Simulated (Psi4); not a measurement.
# BH2I (SMILES [H]B([H])I) at 4 levels

Wanted: a comparison of 4 runs (B2PLYP/def2-SVPD, DSD-PBEP86/def2-SVPD, TPSSh/def2-SVPD, wB97M-V/def2-SVPD) of BH2I. 

The results are computed with Psi4 1.11.

1 further run of the same task is left out (it didn't finish).

### Step 1. The system as given

The species is BH2I (4 atoms), meant as a singlet with charge 0. SMILES: `[H]B([H])I`. One bond was lengthened or shortened from a relaxed shape.

Bond lengths: B1–I4 2.077 Å, B1–H2 1.166 Å, B1–H3 1.341 Å. Angles: H2–B1–I4 119.3°, H3–B1–I4 119.3°, H2–B1–H3 121.4°.

### Step 2. The energy at B2PLYP/def2-SVPD (core potential, density fitting for correlation) (run 1)

Input file input.dat:

```
memory 1600 mb

molecule mol {
  0 1
  B      0.206818     0.048408     0.009439
  H      1.372168     0.012588     0.040769
  H     -0.456840     1.213900     0.007680
  I     -0.862492    -1.730872    -0.057211
  symmetry c1
  no_reorient
  no_com
}

set puream true
set e_convergence 1e-09
set d_convergence 1e-08
set scf_type pk
set dft_radial_points 99
set dft_spherical_points 590
set num_frozen_docc 5

energy("b2plyp/def2-SVPD")
```

On the command line:

```
$ psi4 -n 1 input.dat output.dat
```

output.dat:

```text
[...]
    !!!  WARNING: ECP capability is in beta. Please check occupations closely.  !!!
[...]
  Running in c1 symmetry.
[...]
  Nuclear repulsion =   45.445659428474286
[...]
  Multiplicity = 1
[...]
  Nalpha       = 16
  Nbeta        = 16
[...]
    Number of basis functions: 71
[...]
   @RKS iter   1:  -323.03312690094793   -2.39781e+00   9.99925e-03 ADIIS/DIIS
[...]
   @RKS iter  11:  -323.33497441124098   -1.08002e-12   1.67975e-09 DIIS
[...]
  @RKS Final Energy:  -323.33497441124098
   => Energetics <=
    Nuclear Repulsion Energy =             45.4456594284742863
    One-Electron Energy =                -642.0411008667615533
    Two-Electron Energy =                 286.2149241880388786
    DFT Exchange-Correlation Energy =     -12.9544571609925949
    Empirical Dispersion Energy =           0.0000000000000000
    VV10 Nonlocal Energy =                  0.0000000000000000
    Total Energy =                       -323.3349744112409780
[...]
 Multipole Moments:
 ------------------------------------------------------------------------------------
     Multipole            Electronic (a.u.)      Nuclear  (a.u.)        Total (a.u.)
 ------------------------------------------------------------------------------------
 L = 1.  Multiply by 2.5417464519 to convert [e a0] to [Debye]
 Dipole X            :         37.1800478          -37.0629755            0.1170723
 Dipole Y            :         79.0770741          -78.9967352            0.0803389
 Dipole Z            :          2.5282760           -2.5220871            0.0061890
 Magnitude           :                                                    0.1421216
[...]
```

Run time: 6.9 s. Hardware: 1 thread of Intel Xeon Platinum 8375C at 2.90GHz (Ice Lake), shared host; peak memory 0.69 GiB.

### Step 3. The energy at DSD-PBEP86/def2-SVPD (core potential, density fitting for correlation) (run 2)

Input file job.py:

```python
import psi4

psi4.set_memory(1600000000)
psi4.set_num_threads(1)
psi4.set_output_file('bh2i.out', False)

m = psi4.geometry("""
B      0.39082938     0.09147786     0.01783712
H      2.59302172     0.02378787     0.07704224
H     -0.86330248     2.29393854     0.01451310
I     -1.62987366    -3.27087404    -0.10811312
units au
symmetry c1
""")

options = {'basis': 'def2-SVPD', 'puream': True, 'e_convergence': 1e-09, 'd_convergence': 1e-08, 'scf_type': 'pk', 'dft_radial_points': 99, 'dft_spherical_points': 590, 'num_frozen_docc': 5}
psi4.set_options(options)

energy_value, wavefunction = psi4.energy('DSD-PBEP86', return_wfn=True)
print(f'total energy {energy_value:.8f} hartree = {energy_value * 27.211386:.5f} eV')
for k, v in sorted(psi4.core.scalar_variables().items()):
    print(f'{k:45s} {v:18.10f}')
```

On the command line:

```
$ python job.py
```

bh2i.out:

```text
[...]
    !!!  WARNING: ECP capability is in beta. Please check occupations closely.  !!!
[...]
  Running in c1 symmetry.
[...]
  Nuclear repulsion =   45.445659453439212
[...]
  Multiplicity = 1
[...]
  Nalpha       = 16
  Nbeta        = 16
[...]
    Number of basis functions: 71
[...]
   @RKS iter   1:  -322.79489405293305   -2.61310e+00   9.29734e-03 ADIIS/DIIS
[...]
   @RKS iter  11:  -323.05047627633866   -1.70530e-12   3.31365e-09 DIIS
[...]
  @RKS Final Energy:  -323.05047627633866
   => Energetics <=
    Nuclear Repulsion Energy =             45.4456594534392124
    One-Electron Energy =                -641.9749254298609458
    Two-Electron Energy =                 281.2590249797434581
    DFT Exchange-Correlation Energy =      -7.7802352796604177
    Empirical Dispersion Energy =           0.0000000000000000
    VV10 Nonlocal Energy =                  0.0000000000000000
    Total Energy =                       -323.0504762763386566
[...]
 Multipole Moments:
 ------------------------------------------------------------------------------------
     Multipole            Electronic (a.u.)      Nuclear  (a.u.)        Total (a.u.)
 ------------------------------------------------------------------------------------
 L = 1.  Multiply by 2.5417464519 to convert [e a0] to [Debye]
 Dipole X            :         -8.7090866            8.8555413            0.1464547
 Dipole Y            :        -15.0355366           15.1640039            0.1284673
 Dipole Z            :         -0.5414435            0.5494938            0.0080503
 Magnitude           :                                                    0.1949811
[...]
```

Standard output:

```text
total energy -323.16624708 hartree = -8793.80149 eV
CURRENT ENERGY                                   -323.1662470836
CURRENT REFERENCE ENERGY                         -323.0504762763
DD SOLVATION ENERGY                                 0.0000000000
DFT FUNCTIONAL TOTAL ENERGY                      -323.0504762763
DFT TOTAL ENERGY                                 -323.1662470836
DFT VV10 ENERGY                                     0.0000000000
DFT XC ENERGY                                      -7.7802352797
DOUBLE-HYBRID CORRECTION ENERGY                    -0.1157708073
DSD-PBEP86 DOUBLE-HYBRID CORRECTION ENERGY         -0.1157708073
DSD-PBEP86 TOTAL ENERGY                          -323.1662470836
GRID ELECTRONS ALPHA                               16.0000000152
GRID ELECTRONS BETA                                16.0000000152
GRID ELECTRONS TOTAL                               32.0000000305
NUCLEAR REPULSION ENERGY                           45.4456594534
ONE-ELECTRON ENERGY                              -641.9749254299
PCM POLARIZATION ENERGY                             0.0000000000
PE ENERGY                                           0.0000000000
SCF ITERATION ENERGY                             -323.0504762763
SCF ITERATIONS                                     11.0000000000
SCF TOTAL ENERGY                                 -323.0504762763
TWO-ELECTRON ENERGY                               281.2590249797
XC GRID RADIAL POINTS                              99.0000000000
XC GRID SPHERICAL POINTS                          590.0000000000
XC GRID TOTAL POINTS                           225555.0000000000
```

Wall time 6.9 s (1 thread of Intel Xeon Platinum 8375C at 2.90GHz (Ice Lake), shared host); peak memory 0.7 GiB.

Run 3 isn't shown in full; the table further down has it.

### Step 4. The energy at wB97M-V/def2-SVPD (core potential) (run 4)

Input file input.in:

```
memory 1600 mb

molecule molecule1 {
  B
  H 1 R2
  H 1 R3 2 A3
  I 1 R4 2 A4 3 D4

  R2 = 1.166321
  R3 = 1.3412
  A3 = 121.40847
  R4 = 2.076946
  A4 = 119.27292
  D4 = 179.60646
  symmetry c1
}

set {
  basis def2-SVPD
  puream true
  e_convergence 1e-09
  d_convergence 1e-08
  scf_type pk
  dft_radial_points 99
  dft_spherical_points 590
}

e = energy("wb97m-v")
```

On the command line:

```
$ psi4 input.in input.out -n 1
```

input.out:

```text
[...]
    !!!  WARNING: ECP capability is in beta. Please check occupations closely.  !!!
[...]
  Running in c1 symmetry.
[...]
  Nuclear repulsion =   45.445653924734060
[...]
  Multiplicity = 1
[...]
  Nalpha       = 16
  Nbeta        = 16
[...]
    Number of basis functions: 71
[...]
   @RKS iter   1:  -323.36035709835477   -2.48573e+00   1.02806e-02 DIIS/ADIIS
[...]
   @RKS iter  11:  -323.67908547503242   -3.86535e-12   5.50984e-09 DIIS
[...]
  @RKS Final Energy:  -323.67908547503242
   => Energetics <=
    Nuclear Repulsion Energy =             45.4456539247340601
    One-Electron Energy =                -642.0616220828678706
    Two-Electron Energy =                 291.7274619992655289
    DFT Exchange-Correlation Energy =     -18.9144051710153462
    Empirical Dispersion Energy =           0.0000000000000000
    VV10 Nonlocal Energy =                  0.1238258548511938
    Total Energy =                       -323.6790854750324229
[...]
 Multipole Moments:
 ------------------------------------------------------------------------------------
     Multipole            Electronic (a.u.)      Nuclear  (a.u.)        Total (a.u.)
 ------------------------------------------------------------------------------------
 L = 1.  Multiply by 2.5417464519 to convert [e a0] to [Debye]
 Dipole X            :          0.0930878           -0.0945642           -0.0014763
 Dipole Y            :        -15.3955868           15.4320303            0.0364435
 Dipole Z            :         -8.3084602            8.3972108            0.0887505
 Magnitude           :                                                    0.0959529
[...]
```

It took 43 s on 1 thread of Intel Xeon Platinum 8375C at 2.90GHz (Ice Lake), shared host; peak memory 0.83 GiB.

### Step 5. The series

```tsv
run	level	task	fitting correlation	energy (Eh)	HOMO energy (eV)	LUMO energy (eV)	HOMO–LUMO gap (eV)	wall time
1	B2PLYP/def2-SVPD (core potential, density fitting for correlation)	energy	density fitting	-323.407678	-8.48	-0.88	7.60	6.9 s
2	DSD-PBEP86/def2-SVPD (core potential, density fitting for correlation)	energy	density fitting	-323.166247	-9.25	-0.13	9.13	6.9 s
3	TPSSh/def2-SVPD (core potential)	gradient	–	-323.642624	-7.01	-2.62	4.39	24 s
4	wB97M-V/def2-SVPD (core potential)	energy	–	-323.679085	-9.72	-0.26	9.45	43 s
```

### Step 6. What came out

| quantity | value |
| --- | --- |
| run 4: total energy | -323.67909 Eh |
| run 4: dipole moment | 0.24 D |
| run 4: HOMO energy | -9.72 eV |
| run 4: LUMO energy | -0.26 eV |
| run 4: HOMO–LUMO gap | 9.45 eV |

In words: The HOMO–LUMO gap runs from 4.39 eV (TPSSh/def2-SVPD) to 9.45 eV (wB97M-V/def2-SVPD). Totals of different functionals can't be ranked against each other. All runs together took 81 s, the longest 43 s.
